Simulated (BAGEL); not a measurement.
# CHBCl2N (SMILES [N]=CB(Cl)Cl): UHF/3-21G (density fitting with qzvpp-jkfit)

What is the vertical ionisation energy of CHBCl2N at UHF/3-21G (density fitting with qzvpp-jkfit)? 

Program for the calculation: BAGEL 1.2.2.

1 further run of the same task is left out (set aside as unsound or not needed).

## Step 1: The structure to begin with

CHBCl2N: 6 atoms, total charge 0, spin state doublet. SMILES: `[N]=CB(Cl)Cl`. The shape is that of a GFN2-xTB optimisation.

Bond lengths: N1–C2 1.221 Å, C2–B3 1.608 Å, B3–Cl4 1.697 Å, B3–Cl5 1.711 Å, C2–H6 1.102 Å. Angles: N1–C2–B3 125.9°, C2–B3–Cl4 120.5°, C2–B3–Cl5 118.6°, Cl4–B3–Cl5 120.9°, N1–C2–H6 121.0°, B3–C2–H6 113.1°.

## Step 2: A single-point energy at UHF/3-21G (density fitting with qzvpp-jkfit)

job.json reads:

```json
{ "bagel": [

{
  "title": "molecule",
  "basis": "3-21g",
  "df_basis": "qzvpp-jkfit",
  "angstrom": true,
  "geometry": [
    { "atom": "N", "xyz": [   -0.555530,   -1.024250,    1.493430 ] },
    { "atom": "C", "xyz": [   -0.194990,   -0.037930,    0.870280 ] },
    { "atom": "B", "xyz": [    0.149890,    0.011990,   -0.699060 ] },
    { "atom": "Cl", "xyz": [   -0.029530,   -1.371740,   -1.665500 ] },
    { "atom": "Cl", "xyz": [    0.701870,    1.486220,   -1.369830 ] },
    { "atom": "H", "xyz": [   -0.071720,    0.935720,    1.370680 ] }
  ]
},
{ "title": "uhf", "nopen": 1 },
{ "title": "print", "file": "orbitals.molden", "orbitals": true }

]}
```

The run is started by

```sh
BAGEL_NUM_THREADS=1 BAGEL job.json > job.out
```

What it wrote:

```text
* using 1 threads per process

  ===============================================================
  ===============================================================

  *** Geometry ***

  { "atom" : "N", "xyz" : [     -1.049800,     -1.935552,      2.822174 ] },
  { "atom" : "C", "xyz" : [     -0.368478,     -0.071677,      1.644591 ] },
  { "atom" : "B", "xyz" : [      0.283251,      0.022658,     -1.321032 ] },
  { "atom" : "Cl", "xyz" : [     -0.055804,     -2.592213,     -3.147339 ] },
  { "atom" : "Cl", "xyz" : [      1.326342,      2.808549,     -2.588604 ] },
  { "atom" : "H", "xyz" : [     -0.135531,      1.768255,      2.590210 ] },

  Number of auxiliary basis functions:      501

  Since a DF basis is specified, we compute 2- and 3-index integrals:
    o Being stored without compression. Storage requirement is 0.012 GB

  Number of basis functions:       55
  Number of electrons      :       53

    * METHOD: MOLECULE                             0.16

  *** Open-shell HF ***

  === Nuclear Repulsion ===
   224.0866888295

      * DIIS with orbital gradients will be used.

  === UHF iteration (3-21g) ===
      0      -1031.36035944          0.04174750           0.08
      1      -1031.46274536          0.03128215           0.08
      2      -1031.49950331          0.02420780           0.08
      3      -1031.53541868          0.00227314           0.08
      4      -1031.53773023          0.00093720           0.08
      5      -1031.53865150          0.00026142           0.08
      6      -1031.53949671          0.00010484           0.08
      7      -1031.54012423          0.00007479           0.09
      8      -1031.54091603          0.00005853           0.08
      9      -1031.54160573          0.00005520           0.08
     10      -1031.54157301          0.00005573           0.08
     11      -1031.54189743          0.00005136           0.08
     12      -1031.54249882          0.00004154           0.08
     13      -1031.54255436          0.00002390           0.08
     14      -1031.54252316          0.00002245           0.08
     15      -1031.54256683          0.00000616           0.08
     16      -1031.54256525          0.00000482           0.08
     17      -1031.54256842          0.00000123           0.08
     18      -1031.54256846          0.00000062           0.08
     19      -1031.54256846          0.00000026           0.08
     20      -1031.54256846          0.00000012           0.08
     21      -1031.54256846          0.00000007           0.08
     22      -1031.54256846          0.00000002           0.08
     23      -1031.54256846          0.00000002           0.08
     24      -1031.54256846          0.00000001           0.08
     25      -1031.54256846          0.00000001           0.08
    * SCF iteration converged.

    * S^2 (UHF) is 0.9600

    * Permanent dipole moment:
           (   -0.110118,    -0.615143,    -0.134792) a.u.

    * METHOD: UHF                                  2.23

    * METHOD: PRINT                                0.01

  ===============================================================
```

Run time: 2.6 s. Hardware: 1 thread of Arm Neoverse V2, shared host; peak memory 0.09 GiB.

## Step 3: The singlet cation at the same level

calc.json reads:

```json
{ "bagel": [

{
  "title": "molecule",
  "basis": "3-21g",
  "df_basis": "qzvpp-jkfit",
  "angstrom": true,
  "geometry": [
    { "atom": "N", "xyz": [      -0.555530,      -1.024250,       1.493430 ] },
    { "atom": "C", "xyz": [      -0.194990,      -0.037930,       0.870280 ] },
    { "atom": "B", "xyz": [       0.149890,       0.011990,      -0.699060 ] },
    { "atom": "Cl", "xyz": [      -0.029530,      -1.371740,      -1.665500 ] },
    { "atom": "Cl", "xyz": [       0.701870,       1.486220,      -1.369830 ] },
    { "atom": "H", "xyz": [      -0.071720,       0.935720,       1.370680 ] }
  ]
},

{
  "title": "hf",
  "charge": 1
},

{
  "title": "print",
  "file": "orbitals.molden",
  "orbitals": true
}

]}
```

The run is started by

```sh
BAGEL_NUM_THREADS=1 BAGEL calc.json > calc.out
```

What it wrote:

```text
* using 1 threads per process

  ===============================================================
  ===============================================================

  *** Geometry ***

  { "atom" : "N", "xyz" : [     -1.049800,     -1.935552,      2.822174 ] },
  { "atom" : "C", "xyz" : [     -0.368478,     -0.071677,      1.644591 ] },
  { "atom" : "B", "xyz" : [      0.283251,      0.022658,     -1.321032 ] },
  { "atom" : "Cl", "xyz" : [     -0.055804,     -2.592213,     -3.147339 ] },
  { "atom" : "Cl", "xyz" : [      1.326342,      2.808549,     -2.588604 ] },
  { "atom" : "H", "xyz" : [     -0.135531,      1.768255,      2.590210 ] },

  Number of auxiliary basis functions:      501

  Since a DF basis is specified, we compute 2- and 3-index integrals:
    o Being stored without compression. Storage requirement is 0.012 GB

  Number of basis functions:       55
  Number of electrons      :       53

    * METHOD: MOLECULE                             0.16

  *** RHF ***

  === Nuclear Repulsion ===
   224.0866888295

      * DIIS with orbital gradients will be used.

  === RHF iteration (3-21g) ===
      0      -1031.00566383          0.02028337           0.04
      1      -1031.09789248          0.01644499           0.04
      2      -1031.16042101          0.00327821           0.04
      3      -1031.16516566          0.00154806           0.04
      4      -1031.16681691          0.00077376           0.04
      5      -1031.16744922          0.00021408           0.04
      6      -1031.16749548          0.00006689           0.04
      7      -1031.16749927          0.00002701           0.04
      8      -1031.16749987          0.00001324           0.04
      9      -1031.16749997          0.00000796           0.04
     10      -1031.16750002          0.00000400           0.04
     11      -1031.16750003          0.00000165           0.04
     12      -1031.16750003          0.00000082           0.04
     13      -1031.16750004          0.00000043           0.04
     14      -1031.16750004          0.00000020           0.04
     15      -1031.16750004          0.00000009           0.05
     16      -1031.16750004          0.00000004           0.04
     17      -1031.16750004          0.00000002           0.04
     18      -1031.16750004          0.00000001           0.04
     19      -1031.16750004          0.00000001           0.04
    * SCF iteration converged.

    * Permanent dipole moment:
           (    0.460904,    -0.365123,    -2.560659) a.u.

    * METHOD: HF                                   0.91

    * METHOD: PRINT                                0.01

  ===============================================================
```

It took 1.3 s on 1 thread of Arm Neoverse V2, shared host; peak memory 0.089 GiB.

## Step 4: Results

At UHF/3-21G (density fitting with qzvpp-jkfit):

| quantity | value |
| --- | --- |
| doublet CHBCl2N: total energy | -1031.54257 Eh |
| doublet CHBCl2N: dipole moment | 1.62 D |
| doublet CHBCl2N: ⟨S²⟩ | 0.960 |
| singlet cation: total energy | -1031.16750 Eh |
| singlet cation: HOMO energy | -18.16 eV |
| singlet cation: LUMO energy | -7.79 eV |
| singlet cation: HOMO–LUMO gap | 10.37 eV |
| vertical ionisation energy (to the singlet cation) | 10.206 eV |

In words: Removing an electron at fixed nuclei costs 10.21 eV (235 kcal/mol). Only the singlet of the ionised species was computed; a triplet could lie lower. ⟨S²⟩ (doublet CHBCl2N) is 0.96 where a pure doublet has 0.75: the reference is spin-contaminated.
